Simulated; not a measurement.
# Al2BAs3: what a guessed cell relaxes into, part 3 of 3

The task: take a trial cell of Al2BAs3 to zero force and stress.

DFT PBE, scalar-relativistic, plane waves, PAW. Earlier steps stand in the parts before.

## 4. Relaxation on the finer mesh

The end of the coarse run is made exact in the group found at a tolerance of 0.06 Å and reduced to its primitive cell.

The input, input.yaml:

```yaml
crystal:
  lattice:
    - [-1.8974958871, 1.8974958871, 8.361301362]
    - [1.8974958871, -1.8974958871, 8.361301362]
    - [1.8974958871, 1.8974958871, -8.361301362]
  atoms:
    - { symbol: Al, position: [0.840136227, 0.840136227, 0.0] }
    - { symbol: Al, position: [0.159863773, 0.159863773, 0.0] }
    - { symbol: B, position: [0.5, 0.5, 0.0] }
    - { symbol: As, position: [0.4319104311, 0.9319104311, 0.5] }
    - { symbol: As, position: [0.0680895689, 0.5680895689, 0.5] }
    - { symbol: As, position: [0.75, 0.25, 0.5] }
basis:
  ecutwfc: 420
kpoints:
  mp_grid: { grid: [10, 10, 10] }
hamiltonian:
  xc: pbe
scf:
  occupations: { method: gaussian, width: 0.02 }
output:
  forces: true
  stress: true
  eigenvalues: true
  write_density: true
  write_potential: true
  elf: true
  volumetric_format: npy
relax:
  adjacent_minimum: "off"
  f_tol: 0.01
  max_steps: 80
  cell: { stress_tol: 0.05 }
```

The run is started by

```sh
$ dft run input.yaml --threads 1 --pin off --max-ram 2560MiB --backend cpu --events-out ev --progress --plain --runs-dir out
```

Output:

```text
Warning: RAYON_NUM_THREADS=1 ignored (pool sized by the plan → 1); use --threads N
basis.fft_grid_basis auto: the FFT boxes are laid along the combinations [[1, -1, 0], [0, 1, 0], [1, 0, 1]] of the cell's own vectors, 5.367, 8.781 and 3.795 Å long. The dense box has 36×60×27 points. Along the cell's own vectors, as sized, it would have 60×60×60, 3.70 times as many. Of the 8 symmetry operations that the crystal satisfies within crystal.symmetry.tolerance (time reversal apart; of a slab, those that keep its plane) the dense box along the cell's own vectors carries 8, and the one as laid loses 7 of those. basis.fft_grid_basis: typed keeps the cell's own vectors: state it where this run's energies or levels are differenced outside the engine with another run's, or held beside a run that keeps those vectors. Those combinations have planes normal to reciprocal vector 3, as the cell's own vectors have. Each planar average written beside output.write_density, output.write_potential has a row for each plane of the box: 27. The volumetric files lie along those combinations, not along the cell's own vectors: a cube or XSF file states them, and fields.json those of NumPy files.
Engine: dft, x86_64-unknown-linux-gnu
Pseudopotentials: kind: paw
Pseudopotential: Al, paw, valence charge 3, recommended cutoff 420 eV (normal), Al.paw
Pseudopotential: B, paw, valence charge 3, recommended cutoff 420 eV (normal), B.paw
Pseudopotential: As, paw, valence charge 15, recommended cutoff 420 eV (normal), As.paw
Functional definition: PBE
  parameter kappa = 0.804
  parameter beta = 0.06672455060314922
  exchange = pbe_x(kappa = kappa, mu = beta*pi^2/3)
  correlation = pbe_c(beta = beta)
Crystal: 6 atoms, lattice volume = 120.419 Å³
Basis set: ecut = 420 eV, 2359 PW (Γ), FFT grids on a1−a2, a2, a1+a3, exchange–correlation on 72×120×54 points (8 copies of the dense FFT grid, shifted against one another)
Bands: 33, of which v1, the nominal top of the filled ones, is band 27 counted from 1 (26 counted from 0)
Symmetry: 8 space group operations
Space group: I-4m2 (ITA 119), of the structure as read, at distance tolerance 4.9e-5 Å
k-points: 102 of 1000 (time reversal used)
Non-local potential: Al, projectors of the file, l = 0: 2, l = 1: 2, l = 2: 1
Non-local potential: B, projectors of the file, l = 0: 2, l = 1: 2, l = 2: 1
Non-local potential: As, projectors of the file, l = 0: 2, l = 1: 2, l = 2: 3, l = 3: 1
PAW form: soft (Blöchl's): semilocal exchange-correlation on the pseudo side does not see the compensation charge
PAW one-centre angular grid: Al, 110 points (default); XC on 64 Gauss nodes
PAW one-centre angular grid: B, 110 points (default); XC on 64 Gauss nodes
PAW one-centre angular grid: As, 590 points (default); XC on 64 Gauss nodes
Initial density: superposition of atomic densities (neutral atoms: chi_scale 0, normalization atom), corrected by the library's trained network
Initial wavefunctions: pseudopotential atomic-orbital guess
Functional: x = pbe(κ = 0.804, μ = 0.2195149727645171), c = pbe(β = 0.06672455060314922)
SCF iter   1: F=—  HF=-15800.246829 eV  |F-HF|=—  |Δ(HF+E_count)|=         —  Δρ=2.03e-3  dr2=1.42e-2  ethr=1.77e-3  ⟨swp⟩=6.8  Hψ=14908  notcnv=0  defer=3
preconditioner: auto → Resta (q_TF=auto, 2.387 Å⁻¹)  ε∞=4.7  [insulator: Δε(μ)=0.873 eV  Ē_g=8.643 eV  σ=0.020 eV  W_gap=1.00  n_scr=26 (ndim 8)  ℏωp=16.6 eV  f_vac=0.005  D(μ)=0.00/eV (n_scr^D=0)  ε∞_Penn≈4.7]
SCF iter   2: F=—  HF=-15800.243398 eV  |F-HF|=—  |Δ(HF+E_count)|=   3.43e-3  Δρ=8.96e-4  dr2=2.20e-3  ethr=2.64e-5  ⟨swp⟩=2.2  Hψ=4725  notcnv=0  defer=159
SCF iter   3: F=—  HF=-15800.243069 eV  |F-HF|=—  |Δ(HF+E_count)|=   3.29e-4  Δρ=3.13e-4  dr2=1.76e-4  ethr=4.07e-6  ⟨swp⟩=3.0  Hψ=6282  notcnv=0  defer=159
SCF iter   4: F=—  HF=-15800.243049 eV  |F-HF|=—  |Δ(HF+E_count)|=   2.00e-5  Δρ=1.46e-4  dr2=3.83e-5  ethr=3.25e-7  ⟨swp⟩=2.0  Hψ=5961  notcnv=0  defer=159
SCF iter   5: F=—  HF=-15800.243078 eV  |F-HF|=—  |Δ(HF+E_count)|=   2.86e-5  Δρ=5.07e-5  dr2=4.72e-6  ethr=7.10e-8  ⟨swp⟩=2.0  Hψ=4421  notcnv=0  defer=159
SCF iter   6: F=—  HF=-15800.243082 eV  |F-HF|=—  |Δ(HF+E_count)|=   4.29e-6  Δρ=1.25e-5  dr2=2.31e-7  ethr=8.74e-9  ⟨swp⟩=2.0  Hψ=4431  notcnv=0  defer=159
SCF iter   7: F=-15800.243082 eV  HF=-15800.243082 eV  |F-HF|=4.00e-9  |Δ(HF+E_count)|=   1.99e-7  Δρ=2.43e-6  dr2=8.56e-9  ethr=1.85e-10  ⟨swp⟩=12.5  Hψ=22575  notcnv=0
SCF 1 converged in 7 iterations: F = -15800.243082 eV  dr2 = 8.56e-9
relax step   1: F+E_penalty+E_count = -15800.24308235 eV  Δ(F+E_penalty+E_count) = +0.000e0 eV  max|allowed force component| = 1.492e-2 eV/Å  Δτ_max = 0.0000 Å  P = +0.241 GPa  Ω = 120.419 Å³  (7 SCF iters, dr2 threshold 1.00e-7 eV, accepted)
Crystal: 6 atoms, lattice volume = 120.743 Å³
Basis set: ecut = 420 eV, 2375 PW (Γ), FFT grids on a1−a2, a2, a1+a3, exchange–correlation on 72×120×54 points (8 copies of the dense FFT grid, shifted against one another)
Initial density: handed on by an earlier stage of this run
Initial wavefunctions: those handed on with the density
iter 1 solved again at ethr=1.21e-7 eV; its pass at ethr=3.10e-3 eV (dr2=6.55e-5 eV) is discarded
SCF iter   1: F=—  HF=-15800.243264 eV  |F-HF|=—  |Δ(HF+E_count)|=         —  Δρ=2.05e-4  dr2=6.28e-5  ethr=1.21e-7  ⟨swp⟩=2.1  Hψ=16356  notcnv=0
preconditioner: auto → Resta (q_TF=auto, 2.386 Å⁻¹)  ε∞=4.7  [insulator: Δε(μ)=0.846 eV  Ē_g=8.633 eV  σ=0.020 eV  W_gap=1.00  n_scr=26 (ndim 8)  ℏωp=16.6 eV  f_vac=0.004  D(μ)=0.00/eV (n_scr^D=0)  ε∞_Penn≈4.7]
SCF iter   2: F=—  HF=-15800.243267 eV  |F-HF|=—  |Δ(HF+E_count)|=   3.45e-6  Δρ=1.06e-4  dr2=1.73e-5  ethr=1.16e-7  ⟨swp⟩=2.0  Hψ=3769  notcnv=0
SCF iter   3: F=—  HF=-15800.243265 eV  |F-HF|=—  |Δ(HF+E_count)|=   2.13e-6  Δρ=2.94e-5  dr2=1.59e-6  ethr=3.21e-8  ⟨swp⟩=2.2  Hψ=4096  notcnv=0
SCF iter   4: F=-15800.243265 eV  HF=-15800.243265 eV  |F-HF|=4.56e-8  |Δ(HF+E_count)|=   3.24e-7  Δρ=8.58e-6  dr2=1.11e-7  ethr=3.94e-10  ⟨swp⟩=6.5  Hψ=21508  notcnv=0
SCF 2 converged in 4 iterations: F = -15800.243265 eV  dr2 = 1.11e-7
relax step   2: F+E_penalty+E_count = -15800.24326532 eV  Δ(F+E_penalty+E_count) = -1.830e-4 eV  max|allowed force component| = 1.193e-2 eV/Å  Δτ_max = 0.0020 Å  P = +0.023 GPa  Ω = 120.743 Å³  energy of the carried Pulay correction = -8.574e-5 eV  (4 SCF iters, dr2 threshold 2.13e-7 eV, accepted)
Crystal: 6 atoms, lattice volume = 120.805 Å³
iter 1 solved again at ethr=1.30e-8 eV; its pass at ethr=3.10e-3 eV (dr2=7.03e-6 eV) is discarded
SCF iter   1: F=—  HF=-15800.243255 eV  |F-HF|=—  |Δ(HF+E_count)|=         —  Δρ=9.41e-5  dr2=6.94e-6  ethr=1.30e-8  ⟨swp⟩=2.4  Hψ=16380  notcnv=0
preconditioner: auto → Resta (q_TF=auto, 2.386 Å⁻¹)  ε∞=4.7  [insulator: Δε(μ)=0.840 eV  Ē_g=8.631 eV  σ=0.020 eV  W_gap=1.00  n_scr=26 (ndim 8)  ℏωp=16.6 eV  f_vac=0.004  D(μ)=0.00/eV (n_scr^D=0)  ε∞_Penn≈4.7]
SCF iter   2: F=—  HF=-15800.243272 eV  |F-HF|=—  |Δ(HF+E_count)|=   1.74e-5  Δρ=5.42e-5  dr2=2.48e-6  ethr=1.29e-8  ⟨swp⟩=1.0  Hψ=3366  notcnv=0
SCF iter   3: F=—  HF=-15800.243272 eV  |F-HF|=—  |Δ(HF+E_count)|=   2.71e-7  Δρ=7.03e-6  dr2=8.53e-8  ethr=4.58e-9  ⟨swp⟩=2.0  Hψ=5305  notcnv=0
SCF iter   4: F=—  HF=-15800.243272 eV  |F-HF|=—  |Δ(HF+E_count)|=   2.52e-8  Δρ=2.84e-6  dr2=1.30e-8  ethr=1.58e-10  ⟨swp⟩=2.0  Hψ=6120  notcnv=0
SCF iter   5: F=-15800.243272 eV  HF=-15800.243272 eV  |F-HF|=2.62e-9  |Δ(HF+E_count)|=   5.42e-9  Δρ=1.32e-6  dr2=2.38e-9  ethr=1.65e-11  ⟨swp⟩=7.0  Hψ=17854  notcnv=0
SCF 3 converged in 5 iterations: F = -15800.243272 eV  dr2 = 2.38e-9
relax step   3: F+E_penalty+E_count = -15800.24327239 eV  Δ(F+E_penalty+E_count) = -7.075e-6 eV  max|allowed force component| = 5.944e-3 eV/Å  Δτ_max = 0.0014 Å  P = -0.018 GPa  Ω = 120.805 Å³  energy of the carried Pulay correction = -1.023e-4 eV  (5 SCF iters, dr2 threshold 8.90e-9 eV, accepted)
Initial wavefunctions: pseudopotential atomic-orbital guess (no wavefunctions were taken with the density)
iter 1 solved again at ethr=4.68e-8 eV; its pass at ethr=3.10e-3 eV (dr2=2.53e-5 eV) is discarded
SCF iter   1: F=—  HF=-15800.243359 eV  |F-HF|=—  |Δ(HF+E_count)|=         —  Δρ=5.39e-6  dr2=4.91e-9  ethr=4.68e-8  ⟨swp⟩=3.0  Hψ=22630  notcnv=0
SCF iter   2: F=—  HF=-15800.243376 eV  |F-HF|=—  |Δ(HF+E_count)|=   1.73e-5  Δρ=2.85e-6  dr2=1.77e-9  ethr=9.09e-12  ⟨swp⟩=3.0  Hψ=6803  notcnv=0
SCF iter   3: F=—  HF=-15800.243376 eV  |F-HF|=—  |Δ(HF+E_count)|=   1.05e-7  Δρ=8.59e-7  dr2=4.10e-10  ethr=3.28e-12  ⟨swp⟩=2.0  Hψ=4581  notcnv=0
SCF iter   4: F=-15800.243376 eV  HF=-15800.243376 eV  |F-HF|=3.75e-10  |Δ(HF+E_count)|=   7.43e-9  Δρ=2.01e-7  dr2=4.21e-11  ethr=1.00e-12  ⟨swp⟩=4.2  Hψ=16154  notcnv=0
SCF 4 converged in 4 iterations: F = -15800.243376 eV  dr2 = 4.21e-11
relax step   4: F+E_penalty+E_count = -15800.24337643 eV  Δ(F+E_penalty+E_count) = -1.040e-4 eV  max|allowed force component| = 5.938e-3 eV/Å  Δτ_max = 0.0000 Å  P = -0.017 GPa  Ω = 120.805 Å³  stress off target by 2.29e-2 GPa  SCF on the basis re-selected at this cell (its energy is not comparable with the rows above)  (4 SCF iters)
basis re-selected at this cell: Δ(F+E_penalty+E_count) = -1.040e-4 eV, ΔP = +0.001 GPa vs the last step (what re-selecting the basis moved, of the pressure what is left beyond the Pulay correction that the steps carried, after the strain that the cell walked since its last selection, with what the two solves' SCF thresholds leave and, on support functions, any second-order correction that the steps lacked; it is no measure of the basis error at this ecutwfc). This SCF's stress stands 2.29e-2 GPa from its target on what of the cell is left free (relax.cell.stress_tol is 5.00e-2 GPa) and its largest allowed force component is 5.94e-3 eV/Å (relax.f_tol is 1.00e-2 eV/Å): within both
SCF converged after 4 iterations
Free energy (F): -15800.243376 eV
Harris-Foulkes:  -15800.243376 eV  (|F-HF|=3.75e-10)
Internal energy: -15800.243376 eV  (E = F + TS)
E sigma→0 (E₀):  -15800.243376 eV
Fermi energy:    7.942892 eV
--- Per-component energies (eV) ---
  E_band       = -775.491723
  E_kinetic    = 399.518067
  E_local      = -6184.628195  (includes V_loc(G=0)·N_el)
  E_nonlocal   = -1977.569243
  E_hartree    = 3318.105179
  E_xc         = -347.403623
  E_vxc        = -331.566505  (∫ρ·V_xc dr)
  E_paw        = -6521.108339  (= ΣΔE_a)
  E_vpaw       = 682.543622  (= ΣTr[D̂ρ^β])
  E_aug_tail   = 0.000017  (compensation charges beyond the density's cutoff)
  E_ewald      = -4487.157240
  E_smearing   = -0.000000  (= −TS)
  E_closure    = -0.000000  (closes the sum)
  Σ components = -15800.243376   (vs F -15800.243376, Δ=0.00e0)
--- Forces (eV/Å), atoms counted from 1 ---
  atom   1  Al    -0.00000000     0.00000000    -0.00281249
  atom   2  Al    -0.00000000     0.00000000     0.00281249
  atom   3  B     -0.00000000     0.00000000     0.00000000
  atom   4  As     0.00000000     0.00000000    -0.00593802
  atom   5  As     0.00000000     0.00000000     0.00593802
  atom   6  As     0.00000000    -0.00000000     0.00000000
  max |Σ_I F_I| component: 1.66e-17 eV/Å
--- Stress (GPa, compression-positive) ---
       -0.022875       0.000000      -0.000000
        0.000000      -0.022875       0.000000
       -0.000000       0.000000      -0.005172
  P = ⅓ Tr σ = -0.0170 GPa (-0.170 kbar)
--- Band table (eV; the first three rows and the last of 102) ---
  k-point 0: bands = ["-27.7115", "-27.7115", "-27.7115", "-27.7110", "-27.6740", "-27.6740", "-27.6737", "-27.6711", "-27.6616", "-27.6611", "-27.2982", "-27.2982", "-27.2932", "-27.2808", "-27.2688", "-5.5480", "-4.0531", "-3.5698", "2.1760", "2.4479", "4.3458", "4.3458", "5.8555", "5.8555", "7.1781", "7.5229", "7.5229", "8.3625", "8.5156", "9.6619", "10.2717", "10.8203", "11.0652"]
  k-point 1: bands = ["-27.7119", "-27.7112", "-27.7112", "-27.7106", "-27.6746", "-27.6739", "-27.6733", "-27.6712", "-27.6613", "-27.6608", "-27.2983", "-27.2983", "-27.2931", "-27.2804", "-27.2689", "-5.3922", "-3.9433", "-3.4943", "1.9975", "2.2703", "4.0559", "4.2818", "5.4342", "5.5520", "6.4240", "6.7902", "7.0895", "9.1970", "9.2199", "10.4790", "10.6387", "11.1656", "11.4081"]
  k-point 2: bands = ["-27.7129", "-27.7104", "-27.7103", "-27.7099", "-27.6755", "-27.6739", "-27.6732", "-27.6716", "-27.6605", "-27.6601", "-27.2985", "-27.2985", "-27.2927", "-27.2793", "-27.2693", "-4.9377", "-3.6423", "-3.3086", "1.4955", "1.9544", "3.4961", "3.9273", "4.8257", "5.0357", "5.3344", "5.9710", "6.3735", "9.7281", "10.6433", "10.6730", "11.0930", "11.6911", "12.4143"]
  k-point 101: bands = ["-27.7115", "-27.7115", "-27.7115", "-27.7110", "-27.6740", "-27.6740", "-27.6737", "-27.6711", "-27.6616", "-27.6611", "-27.2982", "-27.2982", "-27.2932", "-27.2808", "-27.2688", "-5.4205", "-4.6059", "-2.9589", "0.9239", "4.2926", "4.2926", "4.6378", "5.2420", "6.2426", "6.2426", "6.9787", "6.9787", "8.3751", "8.7786", "9.8308", "10.6880", "11.4731", "11.8783"]
--- Relaxed structure (3 steps of the walk, 3 accepted, 1 SCFs on fresh bases) ---
  F+E_penalty+E_count = -15800.24337643 eV   max|allowed force component| = 5.938e-3 eV/Å   (the final SCF, on the basis selected at the relaxed cell)
  cell:  # Å, volume = 120.8055 Å³
    - [-1.8993337713943832, 1.8993337713943832, 8.371899721789342]
    - [1.8993337713943832, -1.8993337713943832, 8.371899721789342]
    - [1.8993337713943832, 1.8993337713943832, -8.371899721789342]
  atoms:
    - { symbol: Al, position: [0.840170086033157, 0.840170086033157, 1.2757434831615933e-34] }
    - { symbol: Al, position: [0.159829913966843, 0.159829913966843, 5.205292303135117e-35] }
    - { symbol: B, position: [0.49999999999999994, 0.49999999999999994, -5.291863598527775e-35] }
    - { symbol: As, position: [0.43187268963567366, 0.9318726896356737, 0.49999999999999994] }
    - { symbol: As, position: [0.06812731036432625, 0.5681273103643262, 0.49999999999999994] }
    - { symbol: As, position: [0.75, 0.24999999999999994, 0.49999999999999994] }
```

Wall time 2.6 min (1 thread of Intel Xeon Platinum 8259CL at 2.50GHz (Skylake/Cascade Lake), shared host); peak memory 0.66 GiB.

The steps of the relaxation:

| step | E - E(step 1) (eV/cell) | largest force component (eV/Å) | pressure (GPa) | volume (Å³) |
| --- | --- | --- | --- | --- |
| 1 | 0.0000 | 0.0149 | 0.24 | 120.42 |
| 2 | -0.0002 | 0.0119 | 0.02 | 120.74 |
| 3 | -0.0002 | 0.0059 | -0.02 | 120.81 |
| 4 | -0.0003 | 0.0059 | -0.02 | 120.81 |

Step 1 is the start. Step 4 repeats the geometry before it on a plane-wave basis chosen anew for that cell, so its energy need not be comparable with the rows above.

Lengths and angles in the start's conventional setting:

|  | before | after | change |
| --- | --- | --- | --- |
| a (Å) | 3.795 | 3.799 | +0.1 % |
| b (Å) | 3.795 | 3.799 | +0.1 % |
| c (Å) | 16.723 | 16.744 | +0.1 % |
| volume (Å³/atom) | 20.07 | 20.13 | +0.3 % |
| shortest distance (Å) | 2.213 | 2.216 | +0.1 % |
| space group (0.01 Å) | I-4m2 | I-4m2 | same |

Forces and stress were held to the start's 8 operations: a distortion of lower symmetry was not tested.

The maps below are laid out on this run's own conventional cell (a, b, c = 3.799, 3.799, 16.744 Å).

Density in a lattice plane of the grid's cell (edges 3.80 and 16.74 Å, at 0.000 of the third edge), which holds Al and B and As.

Ten even steps from '0' (0.02 e/Å³) to '9' (32.72 e/Å³):
```
000000
000000
000000
000000
000900
000000
000000
000000
000000
000000
000500
000100
000000
000000
000000
000000
000000
000100
000500
000000
```
Columns run along the first of these edges and rows up along the second, over one cell in 6 and 20 even steps from the bottom left corner. Atoms in the plane (fractional): Al at (0.00, 0.84), Al at (0.00, 0.16), B at (0.00, 0.50), As at (0.50, 0.43), As at (0.50, 0.07), As at (0.50, 0.75).

ELF in the same plane.

Ten even steps from '0' (0.01) to '9' (0.88):
```
100000
430003
115451
199799
275257
036763
002420
000000
641014
067676
696169
036463
004640
000000
210001
121012
248684
498489
166166
004640
```
Columns run along the first of these edges and rows up along the second, over one cell in 6 and 20 even steps from the bottom left corner. Atoms in the plane (fractional): Al at (0.00, 0.84), Al at (0.00, 0.16), B at (0.00, 0.50), As at (0.50, 0.43), As at (0.50, 0.07), As at (0.50, 0.75).

Both are smooth fields of the valence electrons: close to the nuclei they are not physical.

Outside the cores ELF peaks at 0.94 on the Al–As line, 1.0 Å from Al; 0.90 on the B–As line, 0.9 Å from B.

## 5. Outcome

The summary covers parts 1 to 3. Changes of volume or cell count from the first structure of part 1.

| quantity | value |
| --- | --- |
| symmetry at the end (tolerance 0.02 Å) | space group I-4m2 (No. 119) |
| conventional cell | a = 3.799 Å, b = 3.799 Å, c = 16.744 Å, α = 90.00°, β = 90.00°, γ = 90.00° |
| volume | 20.13 Å³/atom |
| energy over the elements | -0.15 eV/atom |
| gap on the mesh | 0.84 eV |

The space group I-4m2 (No. 119) is kept, and the volume per atom grows by 9.3 % from the first guess. A negative formation energy is needed for stability but isn't enough; other structures and compounds were not set against it here. No finished test with a distortion of lower symmetry is shown, so the end may be a saddle point.
